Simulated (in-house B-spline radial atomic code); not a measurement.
# Po⁴⁵⁺: Hartree-Fock with and without relativity

How do the shells of Po⁴⁵⁺ move when the Schrödinger Hamiltonian gives way to Dirac's?

Method: Hartree-Fock averaged over the configuration, non-relativistic (point nucleus) and Dirac-Coulomb (finite nucleus); spherical all-electron atom at the radial basis limit. Code: in-house B-spline radial atomic code version 1.

### Step 1. The atom as given

```
element       : polonium (Z = 84)
charge        : +45
electrons     : 39
configuration : [Kr] 4d3
nucleus       : point (non-relativistic run); Fermi, rms radius 5.563 fm (Dirac runs)
```

The outer shells:

[Kr] 4d3
```
[Kr] core
4d [↑ ][↑ ][↑ ][  ][  ]
```

The boxes draw the filling by Hund's rule, which heavy ions in jj coupling don't follow; these runs average over all states of the configuration.

### Step 2. Non-relativistic run

The run's settings:

```ini
Z = 84
electrons = 39.0
configuration = [Kr] 4d3
hamiltonian = nr
method = hf
spin_polarised = False
```

### Step 3. Dirac-Coulomb run

The run's settings:

```ini
Z = 84
electrons = 39.0
configuration = [Kr] 4d3
hamiltonian = dirac
method = hf
spin_polarised = False
nucleus = fermi
rms_radius = 5.5628
mass_number = 209
atomic_mass = 208.982430361
speed_of_light = 137.035999084
```

### Step 4. Dirac-Coulomb run in the lowest jj configuration, 1s2 2s2 2p6 3s2 3p6 3d10 4s2 4p6 4d-3

In configurations, a minus sign after the shell means j = l − 1/2 and a plus sign j = l + 1/2; the count of electrons follows.

Changes to the settings of step 3:

```diff
@@ -2,3 +2,3 @@
 electrons = 39.0
-configuration = [Kr] 4d3
+configuration = 1s2 2s2 2p6 3s2 3p6 3d10 4s2 4p6 4d-3
 hamiltonian = dirac
```

Q: How much does each shell's level and mean radius change with the Dirac Hamiltonian, and the total energy?

The runs gave:

Levels and radii; the Dirac values are averaged over j with the occupations as weights.

| shell | ε non-rel. (eV) | ε Dirac (eV) | <r> non-rel. (bohr) | <r> Dirac (bohr) | change of <r> (%) |
| --- | --- | --- | --- | --- | --- |
| 1s | -85871.2 | -95924.3 | 0.01801 | 0.01554 | -13.74 |
| 2s | -16516.5 | -19257.4 | 0.07558 | 0.06461 | -14.52 |
| 2p | -15983.5 | -16926.1 | 0.06388 | 0.05902 | -7.60 |
| 3s | -5611.32 | -6334.59 | 0.1866 | 0.1660 | -11.06 |
| 3p | -5361.70 | -5645.85 | 0.1773 | 0.1670 | -5.78 |
| 3d | -4906.14 | -4895.31 | 0.1544 | 0.1524 | -1.34 |
| 4s | -2632.24 | -2876.45 | 0.3696 | 0.3385 | -8.43 |
| 4p | -2511.62 | -2612.89 | 0.3661 | 0.3503 | -4.31 |
| 4d | -2319.49 | -2326.29 | 0.3533 | 0.3499 | -0.95 |

The total energy moves by -1554.01 hartree, or -8 %, between the two Hamiltonians (nuclear size included). The first-order mass-velocity and Darwin terms of the non-relativistic run add up to -1254.08 hartree, 81 % of it. 2s shrinks most on the average over j, by -14.52 %. Spin-orbit coupling splits the 4d level by 37.492 eV and the 2p level by 2461.49 eV. The lowest jj configuration lies 68.662 eV below the average over the whole configuration. Breit terms add 25.8 hartree and QED terms 18.3 hartree.

Run times: 3 timed runs behind this took 0.07 to 0.65 s of wall time each, on one thread (processor not recorded).
